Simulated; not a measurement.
# C2H2NSi: the cost of one run

Program: an electronic-structure code. Level of theory: UKS CAM-B3LYP-D4/def2-SVP. These are calculated values, not measurements.

### Step 1. Starting geometry

SMILES `C#C[Si]=N`, 6 atoms, charge 0, spin multiplicity 2.

Atoms are counted from 1 here; the program's logs count them from 0.

Bond lengths: C1–C2 1.233 Å, C1–H5 1.083 Å, C2–Si3 1.833 Å, Si3–N4 1.635 Å, N4–H6 1.028 Å. Angles: C2–C1–H5 178.0°, C1–C2–Si3 169.6°, C2–Si3–N4 114.1°, Si3–N4–H6 126.2°.

Geometry (Å):

```
C     1.94882   -0.15319    0.59907
C     0.73830   -0.17711    0.36807
Si   -1.07523   -0.43023    0.27580
N    -1.81195    0.43445   -0.90071
H     3.01668   -0.10777    0.77424
H    -2.81660    0.43386   -1.11647
```

This geometry comes from a loose relaxation at PBE in a small basis, which is not shown.

### Step 3. Setting up the map

First coordinate, angle C2–Si3–N4: 9 values from 68.6 to 158.6 °. Second coordinate, angle H6–N4–Si3: 9 values from 97.6 to 167.6 °.

Nothing else is relaxed (all other coordinates rigid). Energies count from the relaxed molecule at the same level. Points are written as (first, second).

(The set-up runs are not shown.)

### Step 4. Grid point (102.3°, 115.1°)

input.yaml reads:

```yaml
crystal:
  periodic: [false, false, false]
  atoms:
    - { symbol: C, position_ang: [1.867942, 0.234848, 0.124364] }
    - { symbol: C, position_ang: [0.674372, 0.016518, 0.125359] }
    - { symbol: Si, position_ang: [-1.087938, -0.456797, 0.304688] }
    - { symbol: "N", position_ang: [-1.79247, 0.400563, -0.856915] }
    - { symbol: H, position_ang: [2.923598, 0.440672, 0.108494] }
    - { symbol: H, position_ang: [-2.797763, 0.280511, -0.931355] }
magnetization:
  spin_polarized: true
  initial_magnetization: 1
basis:
  gaussian: { orbitals: def2-SVP }
hamiltonian:
  xc: { name: CAM-B3LYP }
  dispersion: d4
output:
  forces: true
```

The run is started by

```console
$ dft run input.yaml --threads 1 --pin off --max-ram 2560MiB --backend cpu --events-out ev --progress --plain --runs-dir out
```

What time and memory should one allow on 1 thread of Intel Xeon Platinum 8259CL at 2.50GHz (Skylake/Cascade Lake), shared host?

About 6.5 s, with a peak of 0.19 GiB.
